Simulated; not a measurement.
# Sb2Se3: relaxing cell and atoms, single point and phonons

The task, for Sb2Se3: 3 runs in a chain (relaxing cell and atoms, single point and phonons).

Method: DFT PBE+D3(BJ), scalar-relativistic, plane waves, PAW, and further levels as typed in the inputs.

### Step 1. The structure to begin with

It takes space group R-3m (No. 166, trigonal). Conventional cell: a = 4.000 Å, b = 4.000 Å, c = 28.500 Å, α = 90.00°, β = 90.00°, γ = 120.00°. Around Sb (site symmetry 3m) lie 6 Se at 2.80 to 2.97 Å. Around Se (site symmetry -3m) lie 6 Sb at 2.97 Å. Around Se (site symmetry 3m) lie 3 Sb at 2.80 Å.

Coordinates:

```
Sb Se
1.0
     2.00000   -1.15470    9.50000
     0.00000    2.30940    9.50000
    -2.00000   -1.15470    9.50000
Sb Se
2 3
Direct
  0.39900 0.39900 0.39900
  0.60100 0.60100 0.60100
  0.00000 0.00000 0.00000
  0.21200 0.21200 0.21200
  0.78800 0.78800 0.78800
```

### Step 2. Relaxing cell and atoms: Sb2Se3, no spin, 2.5 GPa

input.yaml reads:

```yaml
crystal:
  lattice:
    - [2.0, -1.1547005384, 9.5]
    - [0.0, 2.3094010768, 9.5]
    - [-2.0, -1.1547005384, 9.5]
  atoms:
    - { symbol: Sb, position: [0.399, 0.399, 0.399] }
    - { symbol: Sb, position: [0.601, 0.601, 0.601] }
    - { symbol: Se, position: [0.0, 0.0, 0.0] }
    - { symbol: Se, position: [0.212, 0.212, 0.212] }
    - { symbol: Se, position: [0.788, 0.788, 0.788] }
scf:
  occupations: { method: gaussian, width: 0.02 }
output:
  forces: true
  stress: true
  eigenvalues: true
hamiltonian:
  xc: pbe
  dispersion: d3bj
kpoints:
  mp_grid: { grid: [10, 10, 10] }
relax:
  f_tol: 0.001
  max_steps: 80
  cell: { stress_tol: 0.02, p_target: 2.5 }
```

Command:

```console
> dft run input.yaml --threads 8 --pin off --max-ram 32768MiB --backend cpu --events-out ev --progress --plain --runs-dir out
```

What it wrote:

```text
Warning: RAYON_NUM_THREADS=8 ignored (pool sized by the plan → 8); use --threads N
basis.fft_grid_basis auto: the FFT boxes are laid along the combinations [[1, 0, -1], [0, 1, -1], [0, 0, 1]] of the cell's own vectors, 4.000, 4.000 and 9.777 Å long. The dense box has 27×27×72 points. Along the cell's own vectors, as sized, it would have 72×72×72, 7.11 times as many. Of the 12 symmetry operations that the crystal satisfies within crystal.symmetry.tolerance (time reversal apart; of a slab, those that keep its plane) the dense box along the cell's own vectors carries 12, and the one as laid loses 8 of those. basis.fft_grid_basis: typed keeps the cell's own vectors: state it where this run's energies or levels are differenced outside the engine with another run's, or held beside a run that keeps those vectors.
Engine: dft, x86_64-unknown-linux-gnu
Pseudopotentials: kind: paw
Pseudopotential: Sb, paw, valence charge 15, recommended cutoff 420 eV (normal), Sb.paw
Pseudopotential: Se, paw, valence charge 16, recommended cutoff 420 eV (normal), Se.paw
Functional definition: PBE
  parameter kappa = 0.804
  parameter beta = 0.06672455060314922
  exchange = pbe_x(kappa = kappa, mu = beta*pi^2/3)
  correlation = pbe_c(beta = beta)
Crystal: 5 atoms, lattice volume = 131.636 Å³
Basis set: ecut = 420 eV, 2587 PW (Γ), FFT grids on a1−a3, a2−a3, a3, exchange–correlation on 54×54×144 points (8 copies of the dense FFT grid, shifted against one another)
Bands: 47, of which v1, the nominal top of the filled ones, is band 39 counted from 1 (38 counted from 0)
Symmetry: 12 space group operations
Space group: R-3m (ITA 166), of the structure as read, at distance tolerance 5.1e-5 Å
k-points: 116 of 1000
Non-local potential: Sb, projectors of the file, l = 0: 2, l = 1: 2, l = 2: 2, l = 3: 2
Non-local potential: Se, projectors of the file, l = 0: 2, l = 1: 2, l = 2: 3, l = 3: 1
PAW form: soft (Blöchl's): semilocal exchange-correlation on the pseudo side does not see the compensation charge
PAW one-centre angular grid: Sb, 590 points (default); XC on 64 Gauss nodes
PAW one-centre angular grid: Se, 590 points (default); XC on 64 Gauss nodes
Initial density: superposition of atomic densities (neutral atoms: chi_scale 0, normalization atom), corrected by the library's trained network
Initial wavefunctions: pseudopotential atomic-orbital guess
Functional: x = pbe(κ = 0.804, μ = 0.2195149727645171), c = pbe(β = 0.06672455060314922)
SCF iter   1: F=—  HF=-29379.477727 eV  |F-HF|=—  |Δ(HF+E_count)|=         —  Δρ=1.61e-3  dr2=1.34e-2  ethr=1.77e-3  ⟨swp⟩=8.0  Hψ=21975  notcnv=0  defer=6
preconditioner: auto → Resta (q_TF=auto, 2.500 Å⁻¹)  ε∞=4.4  [insulator: Δε(μ)=0.211 eV  Ē_g=9.228 eV  σ=0.020 eV  W_gap=1.00  n_scr=36 (ndim 8)  ℏωp=17.1 eV  f_vac=0.025  D(μ)=0.00/eV (n_scr^D=0)  ε∞_Penn≈4.4]
SCF iter   2: F=—  HF=-29379.475302 eV  |F-HF|=—  |Δ(HF+E_count)|=   2.43e-3  Δρ=9.18e-4  dr2=1.71e-3  ethr=1.72e-5  ⟨swp⟩=2.8  Hψ=9202  notcnv=0  defer=176
SCF iter   3: F=—  HF=-29379.475308 eV  |F-HF|=—  |Δ(HF+E_count)|=   6.34e-6  Δρ=4.70e-4  dr2=2.94e-4  ethr=2.19e-6  ⟨swp⟩=1.8  Hψ=5598  notcnv=0  defer=176
SCF iter   4: F=—  HF=-29379.475467 eV  |F-HF|=—  |Δ(HF+E_count)|=   1.59e-4  Δρ=1.65e-4  dr2=4.00e-5  ethr=3.77e-7  ⟨swp⟩=2.5  Hψ=8470  notcnv=0  defer=176
SCF iter   5: F=—  HF=-29379.475493 eV  |F-HF|=—  |Δ(HF+E_count)|=   2.65e-5  Δρ=5.72e-5  dr2=4.55e-6  ethr=5.13e-8  ⟨swp⟩=2.0  Hψ=8640  notcnv=0  defer=176
SCF iter   6: F=—  HF=-29379.475497 eV  |F-HF|=—  |Δ(HF+E_count)|=   3.71e-6  Δρ=1.78e-5  dr2=4.58e-7  ethr=5.84e-9  ⟨swp⟩=2.0  Hψ=8149  notcnv=0  defer=176
SCF iter   7: F=-29379.475497 eV  HF=-29379.475497 eV  |F-HF|=7.68e-8  |Δ(HF+E_count)|=   1.07e-8  Δρ=7.72e-6  dr2=7.96e-8  ethr=1.28e-10  ⟨swp⟩=9.6  Hψ=23860  notcnv=0
SCF 1 converged in 7 iterations: F = -29379.475497 eV  dr2 = 7.96e-8
relax step   1: F+E_penalty+E_count = -29379.47549716 eV  Δ(F+E_penalty+E_count) = +0.000e0 eV  max|allowed force component| = 1.197e-1 eV/Å  Δτ_max = 0.0000 Å  P = +0.065 GPa  Ω = 131.636 Å³  (7 SCF iters, dr2 threshold 1.00e-7 eV, accepted)
Crystal: 5 atoms, lattice volume = 120.782 Å³
Basis set: ecut = 420 eV, 2407 PW (Γ), FFT grids on a1−a3, a2−a3, a3, exchange–correlation on 54×54×144 points (8 copies of the dense FFT grid, shifted against one another)
Initial density: handed on by an earlier stage of this run
Initial wavefunctions: those handed on with the density
iter 1 solved again at ethr=1.60e-4 eV; its pass at ethr=3.10e-3 eV (dr2=1.25e-1 eV) is discarded
SCF iter   1: F=—  HF=-29379.348844 eV  |F-HF|=—  |Δ(HF+E_count)|=         —  Δρ=5.66e-3  dr2=1.23e-1  ethr=1.60e-4  ⟨swp⟩=2.2  Hψ=25832  notcnv=0
preconditioner: auto → Resta (q_TF=auto, 2.537 Å⁻¹)  ε∞=4.5  [insulator: Δε(μ)=0.356 eV  Ē_g=9.567 eV  σ=0.020 eV  W_gap=1.00  n_scr=36 (ndim 8)  ℏωp=17.9 eV  f_vac=0.008  D(μ)=0.00/eV (n_scr^D=0)  ε∞_Penn≈4.5]
SCF iter   2: F=—  HF=-29379.332869 eV  |F-HF|=—  |Δ(HF+E_count)|=   1.60e-2  Δρ=2.86e-3  dr2=2.45e-2  ethr=1.58e-4  ⟨swp⟩=2.1  Hψ=6409  notcnv=0
SCF iter   3: F=—  HF=-29379.329558 eV  |F-HF|=—  |Δ(HF+E_count)|=   3.31e-3  Δρ=6.40e-4  dr2=6.07e-4  ethr=3.14e-5  ⟨swp⟩=3.0  Hψ=7703  notcnv=0
SCF iter   4: F=—  HF=-29379.329707 eV  |F-HF|=—  |Δ(HF+E_count)|=   1.49e-4  Δρ=1.39e-4  dr2=3.31e-5  ethr=7.78e-7  ⟨swp⟩=2.0  Hψ=10191  notcnv=0
SCF iter   5: F=—  HF=-29379.329696 eV  |F-HF|=—  |Δ(HF+E_count)|=   1.09e-5  Δρ=6.77e-5  dr2=6.84e-6  ethr=4.24e-8  ⟨swp⟩=2.0  Hψ=9976  notcnv=0
SCF iter   6: F=—  HF=-29379.329703 eV  |F-HF|=—  |Δ(HF+E_count)|=   7.57e-6  Δρ=2.06e-5  dr2=8.63e-7  ethr=8.78e-9  ⟨swp⟩=2.0  Hψ=9944  notcnv=0
SCF iter   7: F=-29379.329704 eV  HF=-29379.329704 eV  |F-HF|=4.79e-8  |Δ(HF+E_count)|=   7.08e-7  Δρ=5.82e-6  dr2=5.15e-8  ethr=6.41e-10  ⟨swp⟩=5.7  Hψ=21461  notcnv=0
SCF 2 converged in 7 iterations: F = -29379.329704 eV  dr2 = 5.15e-8
relax step   2: F+E_penalty+E_count = -29379.32970414 eV  Δ(F+E_penalty+E_count) = +1.458e-1 eV  max|allowed force component| = 2.684e-1 eV/Å  Δτ_max = 0.0973 Å  P = +5.326 GPa  Ω = 120.782 Å³  energy of the carried Pulay correction = +1.548e-3 eV  (7 SCF iters, dr2 threshold 5.00e-7 eV, accepted)
Crystal: 5 atoms, lattice volume = 125.605 Å³
Basis set: ecut = 420 eV, 2491 PW (Γ), FFT grids on a1−a3, a2−a3, a3, exchange–correlation on 54×54×144 points (8 copies of the dense FFT grid, shifted against one another)
iter 1 solved again at ethr=4.11e-5 eV; its pass at ethr=3.10e-3 eV (dr2=3.20e-2 eV) is discarded
SCF iter   1: F=—  HF=-29379.447291 eV  |F-HF|=—  |Δ(HF+E_count)|=         —  Δρ=2.20e-3  dr2=3.12e-2  ethr=4.11e-5  ⟨swp⟩=3.0  Hψ=26232  notcnv=0
preconditioner: auto → Resta (q_TF=auto, 2.520 Å⁻¹)  ε∞=4.5  [insulator: Δε(μ)=0.349 eV  Ē_g=9.414 eV  σ=0.020 eV  W_gap=1.00  n_scr=36 (ndim 8)  ℏωp=17.5 eV  f_vac=0.020  D(μ)=0.00/eV (n_scr^D=0)  ε∞_Penn≈4.5]
SCF iter   2: F=—  HF=-29379.443314 eV  |F-HF|=—  |Δ(HF+E_count)|=   3.98e-3  Δρ=1.27e-3  dr2=3.35e-3  ethr=4.00e-5  ⟨swp⟩=3.0  Hψ=7458  notcnv=0
SCF iter   3: F=—  HF=-29379.442911 eV  |F-HF|=—  |Δ(HF+E_count)|=   4.03e-4  Δρ=6.29e-4  dr2=7.09e-4  ethr=4.29e-6  ⟨swp⟩=2.8  Hψ=10188  notcnv=0
SCF iter   4: F=—  HF=-29379.442892 eV  |F-HF|=—  |Δ(HF+E_count)|=   1.82e-5  Δρ=2.95e-4  dr2=1.54e-4  ethr=9.08e-7  ⟨swp⟩=1.4  Hψ=7128  notcnv=0
SCF iter   5: F=—  HF=-29379.442900 eV  |F-HF|=—  |Δ(HF+E_count)|=   7.52e-6  Δρ=7.67e-5  dr2=1.14e-5  ethr=1.98e-7  ⟨swp⟩=2.4  Hψ=9032  notcnv=0
SCF iter   6: F=—  HF=-29379.442906 eV  |F-HF|=—  |Δ(HF+E_count)|=   5.57e-6  Δρ=2.79e-5  dr2=9.58e-7  ethr=1.46e-8  ⟨swp⟩=2.0  Hψ=9976  notcnv=0
SCF iter   7: F=-29379.442907 eV  HF=-29379.442907 eV  |F-HF|=1.27e-7  |Δ(HF+E_count)|=   1.73e-6  Δρ=8.35e-6  dr2=9.09e-8  ethr=6.41e-10  ⟨swp⟩=5.9  Hψ=23627  notcnv=0
SCF 3 converged in 7 iterations: F = -29379.442907 eV  dr2 = 9.09e-8
relax step   3: F+E_penalty+E_count = -29379.44290744 eV  Δ(F+E_penalty+E_count) = -1.132e-1 eV  max|allowed force component| = 6.645e-2 eV/Å  Δτ_max = 0.0262 Å  P = +2.425 GPa  Ω = 125.605 Å³  energy of the carried Pulay correction = +8.440e-4 eV  (7 SCF iters, dr2 threshold 5.00e-7 eV, accepted)
[... 11 lines left out ...]
relax step   4: F+E_penalty+E_count = -29379.43661895 eV  Δ(F+E_penalty+E_count) = +6.288e-3 eV  max|allowed force component| = 1.722e-2 eV/Å  Δτ_max = 0.0182 Å  P = +2.495 GPa  Ω = 125.079 Å³  energy of the carried Pulay correction = +9.195e-4 eV  (6 SCF iters, dr2 threshold 2.76e-7 eV, accepted)
[... 10 lines left out ...]
relax step   5: F+E_penalty+E_count = -29379.43495570 eV  Δ(F+E_penalty+E_count) = +1.663e-3 eV  max|allowed force component| = 7.492e-3 eV/Å  Δτ_max = 0.0041 Å  P = +2.513 GPa  Ω = 124.963 Å³  energy of the carried Pulay correction = +9.362e-4 eV  (6 SCF iters, dr2 threshold 1.85e-8 eV, accepted)
[... 9 lines left out ...]
relax step   6: F+E_penalty+E_count = -29379.43476398 eV  Δ(F+E_penalty+E_count) = +1.917e-4 eV  max|allowed force component| = 3.869e-4 eV/Å  Δτ_max = 0.0016 Å  P = +2.500 GPa  Ω = 124.949 Å³  energy of the carried Pulay correction = +9.382e-4 eV  (5 SCF iters, dr2 threshold 5.35e-9 eV, accepted)
Basis set: ecut = 420 eV, 2485 PW (Γ), FFT grids on a1−a3, a2−a3, a3, exchange–correlation on 54×54×128 points (8 copies of the dense FFT grid, shifted against one another)
Initial wavefunctions: pseudopotential atomic-orbital guess (no wavefunctions were taken with the density)
iter 1 solved again at ethr=1.15e-7 eV; its pass at ethr=3.10e-3 eV (dr2=8.98e-5 eV) is discarded
SCF iter   1: F=—  HF=-29379.433798 eV  |F-HF|=—  |Δ(HF+E_count)|=         —  Δρ=4.42e-5  dr2=3.03e-7  ethr=1.15e-7  ⟨swp⟩=3.1  Hψ=36769  notcnv=0
SCF iter   2: F=—  HF=-29379.433769 eV  |F-HF|=—  |Δ(HF+E_count)|=   2.89e-5  Δρ=2.38e-5  dr2=1.13e-7  ethr=3.88e-10  ⟨swp⟩=2.0  Hψ=9976  notcnv=0
SCF iter   3: F=—  HF=-29379.433769 eV  |F-HF|=—  |Δ(HF+E_count)|=   2.98e-7  Δρ=7.22e-6  dr2=1.20e-8  ethr=1.44e-10  ⟨swp⟩=2.0  Hψ=6977  notcnv=0
SCF iter   4: F=—  HF=-29379.433769 eV  |F-HF|=—  |Δ(HF+E_count)|=   3.03e-8  Δρ=1.10e-6  dr2=2.92e-9  ethr=1.54e-11  ⟨swp⟩=2.1  Hψ=9815  notcnv=0
SCF iter   5: F=—  HF=-29379.433769 eV  |F-HF|=—  |Δ(HF+E_count)|=  9.09e-11  Δρ=4.75e-7  dr2=2.33e-10  ethr=3.74e-12  ⟨swp⟩=1.5  Hψ=5715  notcnv=0
SCF iter   6: F=—  HF=-29379.433769 eV  |F-HF|=—  |Δ(HF+E_count)|=  2.18e-11  Δρ=1.21e-7  dr2=1.24e-11  ethr=1.00e-12  ⟨swp⟩=1.0  Hψ=5453  notcnv=0
SCF iter   7: F=-29379.433769 eV  HF=-29379.433769 eV  |F-HF|=3.64e-12  |Δ(HF+E_count)|=  3.64e-12  Δρ=3.19e-8  dr2=1.57e-12  ethr=1.00e-12  ⟨swp⟩=5.3  Hψ=23729  notcnv=0
SCF 7 converged in 7 iterations: F = -29379.433769 eV  dr2 = 1.57e-12
relax step   7: F+E_penalty+E_count = -29379.43376910 eV  Δ(F+E_penalty+E_count) = +9.949e-4 eV  max|allowed force component| = 5.065e-4 eV/Å  Δτ_max = 0.0000 Å  P = +2.502 GPa  Ω = 124.949 Å³  stress off target by 2.12e-3 GPa  SCF on the basis re-selected at this cell (its energy is not comparable with the rows above)  (7 SCF iters)
basis re-selected at this cell: Δ(F+E_penalty+E_count) = +9.949e-4 eV, ΔP = +0.002 GPa vs the last step (what re-selecting the basis moved, of the pressure what is left beyond the Pulay correction that the steps carried, after the strain that the cell walked since its last selection, with what the two solves' SCF thresholds leave and, on support functions, any second-order correction that the steps lacked; it is no measure of the basis error at this ecutwfc). The dense FFT grid was sized anew with the basis: this SCF ran on 27×27×64 points, the steps before it on 27×27×72, so part of this shift can come from that change (see relax.cell in the input reference). This SCF's stress stands 2.12e-3 GPa from its target on what of the cell is left free (relax.cell.stress_tol is 2.00e-2 GPa) and its largest allowed force component is 5.06e-4 eV/Å (relax.f_tol is 1.00e-3 eV/Å): within both
SCF converged after 7 iterations
Free energy (F): -29379.433769 eV
Harris-Foulkes:  -29379.433769 eV  (|F-HF|=3.64e-12)
Internal energy: -29379.433769 eV  (E = F + TS)
E sigma→0 (E₀):  -29379.433769 eV
Fermi energy:    10.491624 eV
--- Per-component energies (eV) ---
  E_band       = -1405.697193
  E_kinetic    = 770.209969
  E_local      = -9984.899846  (includes V_loc(G=0)·N_el)
  E_nonlocal   = -1063.824020
  E_hartree    = 4844.108009
  E_xc         = -591.291412
  E_vxc        = -489.151273  (∫ρ·V_xc dr)
  E_paw        = -14881.316086  (= ΣΔE_a)
  E_vpaw       = -326.246218  (= ΣTr[D̂ρ^β])
  E_aug_tail   = -0.001780  (compensation charges beyond the density's cutoff)
  E_ewald      = -8470.255682
  E_disp       = -2.162921  (pairwise vdW)
  E_smearing   = -0.000000  (= −TS)
  E_closure    = -0.000000  (closes the sum)
  Σ components = -29379.433769   (vs F -29379.433769, Δ=0.00e0)
--- Forces (eV/Å), atoms counted from 1 ---
  atom   1  Sb    -0.00000000     0.00000000    -0.00025397
  atom   2  Sb     0.00000000    -0.00000000     0.00025397
  atom   3  Se     0.00000000    -0.00000000    -0.00000000
  atom   4  Se    -0.00000000     0.00000000    -0.00050649
  atom   5  Se     0.00000000    -0.00000000     0.00050649
  max |Σ_I F_I| component: 2.17e-19 eV/Å
--- Stress (GPa, compression-positive) ---
        2.501771       0.000000      -0.000000
        0.000000       2.501771       0.000000
       -0.000000       0.000000       2.502119
  P = ⅓ Tr σ = 2.5019 GPa (25.019 kbar)
--- Band table (eV; the first three rows and the last of 116) ---
  k-point 0: bands = ["-37.7135", "-37.7135", "-37.7126", "-37.7118", "-37.7108", "-37.7108", "-37.7076", "-37.7076", "-37.7072", "-37.7072", "-37.6165", "-37.6065", "-37.6065", "-37.5721", "-37.5721", "-19.4153", "-19.4153", "-19.4148", "-19.4148", "-19.4075", "-19.4063", "-19.4023", "-19.4023", "-19.4014", "-19.4014", "-4.7692", "-3.6758", "-3.4657", "1.3175", "2.2922", "7.8451", "7.8554", "7.8803", "7.8803", "7.9465", "7.9465", "8.5992", "8.5992", "10.2666", "10.6955", "11.0646", "11.0646", "12.3325", "12.7253", "12.7253", "15.4451", "16.6436"]
  k-point 1: bands = ["-37.7135", "-37.7134", "-37.7125", "-37.7119", "-37.7108", "-37.7108", "-37.7076", "-37.7075", "-37.7072", "-37.7071", "-37.6165", "-37.6065", "-37.6065", "-37.5721", "-37.5721", "-19.4155", "-19.4150", "-19.4141", "-19.4136", "-19.4069", "-19.4058", "-19.4030", "-19.4026", "-19.4020", "-19.4014", "-4.6749", "-3.6186", "-3.3853", "1.2863", "2.2326", "6.8060", "7.0146", "7.4469", "7.6574", "8.1924", "8.3488", "8.5517", "8.9951", "9.6511", "11.1249", "11.4838", "11.8193", "12.3158", "12.6404", "12.8025", "15.2457", "15.7962"]
  k-point 2: bands = ["-37.7135", "-37.7134", "-37.7124", "-37.7120", "-37.7109", "-37.7107", "-37.7076", "-37.7075", "-37.7071", "-37.7071", "-37.6165", "-37.6065", "-37.6065", "-37.5721", "-37.5720", "-19.4163", "-19.4156", "-19.4111", "-19.4106", "-19.4056", "-19.4048", "-19.4038", "-19.4032", "-19.4032", "-19.4016", "-4.3997", "-3.4558", "-3.1686", "1.1448", "2.0185", "5.9712", "6.0233", "6.5891", "6.9882", "7.6175", "8.5109", "8.5616", "8.8551", "9.7750", "11.4187", "11.8582", "11.9987", "12.5980", "12.7398", "13.9116", "14.4125", "15.8976"]
  k-point 115: bands = ["-37.7135", "-37.7135", "-37.7126", "-37.7118", "-37.7108", "-37.7108", "-37.7076", "-37.7076", "-37.7072", "-37.7072", "-37.6165", "-37.6065", "-37.6065", "-37.5721", "-37.5721", "-19.4153", "-19.4153", "-19.4148", "-19.4148", "-19.4074", "-19.4064", "-19.4023", "-19.4023", "-19.4014", "-19.4014", "-4.4748", "-4.4106", "-2.8911", "0.6536", "3.0647", "6.7633", "7.7925", "7.7925", "8.2672", "8.2672", "8.2960", "8.2960", "9.0796", "9.5269", "11.1538", "11.5183", "11.5183", "12.2015", "12.2015", "12.3091", "15.2808", "16.2545"]
--- Relaxed structure (6 steps of the walk, 6 accepted, 1 SCFs on fresh bases) ---
  F+E_penalty+E_count = -29379.43376910 eV   max|allowed force component| = 5.065e-4 eV/Å   (the final SCF, on the basis selected at the relaxed cell)
  cell:  # Å, volume = 124.9492 Å³
    - [1.9880192066579851, -1.147783424118135, 9.126443069837396]
    - [-1.5930430997383627e-17, 2.2955668482362683, 9.126443069837396]
    - [-1.9880192066579851, -1.147783424118135, 9.126443069837396]
  atoms:
    - { symbol: Sb, position: [0.4007711277992358, 0.4007711277992358, 0.4007711277992358] }
    - { symbol: Sb, position: [0.5992288722007645, 0.5992288722007646, 0.5992288722007645] }
    - { symbol: Se, position: [-2.4346996154060315e-20, -2.434699615406058e-20, -2.4346996154060574e-20] }
    - { symbol: Se, position: [0.20866614377513767, 0.20866614377513767, 0.20866614377513767] }
    - { symbol: Se, position: [0.7913338562248626, 0.7913338562248627, 0.7913338562248626] }
```

It took 58 s on 8 threads of Intel Xeon Platinum 8488C (Sapphire Rapids), shared host; peak memory 1 GiB.

Relaxation path:

```
step  energy from step 1 (eV/cell)  largest force component (eV/Å)  pressure (GPa)  volume (Å³)
   1                        0.0000                          0.1197            0.07       131.64
   2                        0.1458                          0.2684            5.33       120.78
   3                        0.0326                          0.0664            2.43       125.60
   4                        0.0389                          0.0172            2.50       125.08
   5                        0.0405                          0.0075            2.51       124.96
   6                        0.0407                          0.0004            2.50       124.95
   7                        0.0417                          0.0005            2.50       124.95
```

Step 1 is the start. Step 7 repeats the geometry before it on a plane-wave basis chosen anew for that cell, so its energy need not be comparable with the rows above.

Lengths and angles in the start's conventional setting:

«Before» is this run's own start.

|  | before | after | change |
| --- | --- | --- | --- |
| a (Å) | 4.000 | 3.976 | -0.6 % |
| b (Å) | 4.000 | 3.976 | -0.6 % |
| c (Å) | 28.500 | 27.379 | -3.9 % |
| volume (Å³/atom) | 26.33 | 24.99 | -5.1 % |
| shortest distance (Å) | 2.802 | 2.779 | -0.8 % |
| space group (0.01 Å) | R-3m | R-3m | same |

Forces and stress were held to the start's 12 operations: a distortion of lower symmetry was not tested.

### Step 3. Single point: PBE with spin-orbit coupling

It takes the final geometry of step 2.

input.yaml reads:

```yaml
crystal:
  lattice:
    - [1.9880192067, -1.1477834241, 9.1264430698]
    - [0.0, 2.2955668482, 9.1264430698]
    - [-1.9880192067, -1.1477834241, 9.1264430698]
  atoms:
    - { symbol: Sb, position: [0.4007711278, 0.4007711278, 0.4007711278] }
    - { symbol: Sb, position: [0.5992288722, 0.5992288722, 0.5992288722] }
    - { symbol: Se, position: [0.0, 0.0, 0.0] }
    - { symbol: Se, position: [0.2086661438, 0.2086661438, 0.2086661438] }
    - { symbol: Se, position: [0.7913338562, 0.7913338562, 0.7913338562] }
scf:
  occupations: { method: gaussian, width: 0.02 }
output:
  eigenvalues: true
  topological_invariants: true
magnetization:
  noncollinear: true
  spin_orbit: true
hamiltonian:
  xc: pbe
  pseudopotentials: { kind: paw_fr }
kpoints:
  mp_grid: { grid: [10, 10, 10] }
```

Command:

```console
> dft run input.yaml --threads 8 --pin off --max-ram 32768MiB --backend cpu --events-out ev --progress --plain --runs-dir out
```

What it wrote, cut to the lines that bear on the results:

```text
Warning: RAYON_NUM_THREADS=8 ignored (pool sized by the plan → 8); use --threads N
[...]
band count auto-derived: 118 (N_el = 78.0; filled up to band 78; 94 without output.topological_invariants, output.pair_interaction, output.eigenstates.de_dk, output.active_space.bands or, under a hybrid functional, output.transmission)
[...]
Pseudopotentials: kind: paw_fr
Pseudopotential: Sb, paw_fr, valence charge 15, recommended cutoff 420 eV (normal), Sb.paw#standard-fr
Pseudopotential: Se, paw_fr, valence charge 16, recommended cutoff 420 eV (normal), Se.paw#standard-fr
Functional definition: PBE
[...]
non-collinear run that drives no moment, with spin-orbit: no starting moment large enough to seed its density (crystal.atoms[].spin), no starting occupations that ask for one, no magnetisation constraint and no magnetic field, so the semilocal B_xc is pinned to zero
Crystal: 5 atoms, lattice volume = 124.949 Å³
[...]
Absolute magnetization: 0.0000 μB (∫|m|)
  site 0: m = (+0.0000, +0.0000, +0.0000) μB, |m| = 0.0000 μB  (R = 1.15 Å)
  site 1: m = (+0.0000, +0.0000, +0.0000) μB, |m| = 0.0000 μB  (R = 1.15 Å)
  site 2: m = (+0.0000, +0.0000, +0.0000) μB, |m| = 0.0000 μB  (R = 1.22 Å)
  site 3: m = (+0.0000, +0.0000, +0.0000) μB, |m| = 0.0000 μB  (R = 1.15 Å)
  site 4: m = (+0.0000, +0.0000, +0.0000) μB, |m| = 0.0000 μB  (R = 1.15 Å)
Free energy (F): -29382.559675 eV
[...]
E sigma→0 (E₀):  -29382.559675 eV
Fermi energy:    10.443742 eV
[...]
--- Band table (eV; the first three rows and the last of 116) ---
[...]
--- Topological invariants of the lowest 78 bands, as many as the electrons (of this functional, at the state reached) ---
  Z2 = 1;(000), z4 = 3
  bands 78 and 79 are separated throughout the zone, as estimated from the states at the SCF's k-points
  smallest direct gap kept (no minimum is searched for): 0.2742 eV, known to 7.6e-4 eV, at k = (0.0875, 0.1375, 0.1375) in reciprocal vectors
  plane       ν
  k1 = 0      1
  k1 = 1/2    0
  k2 = 0      1
  k2 = 1/2    0
  k3 = 0      1
  k3 = 1/2    0
```

Wall time 13 min (8 threads of Intel Xeon Platinum 8488C (Sapphire Rapids), shared host); peak memory 5.4 GiB.

[end of part 1 of 2]
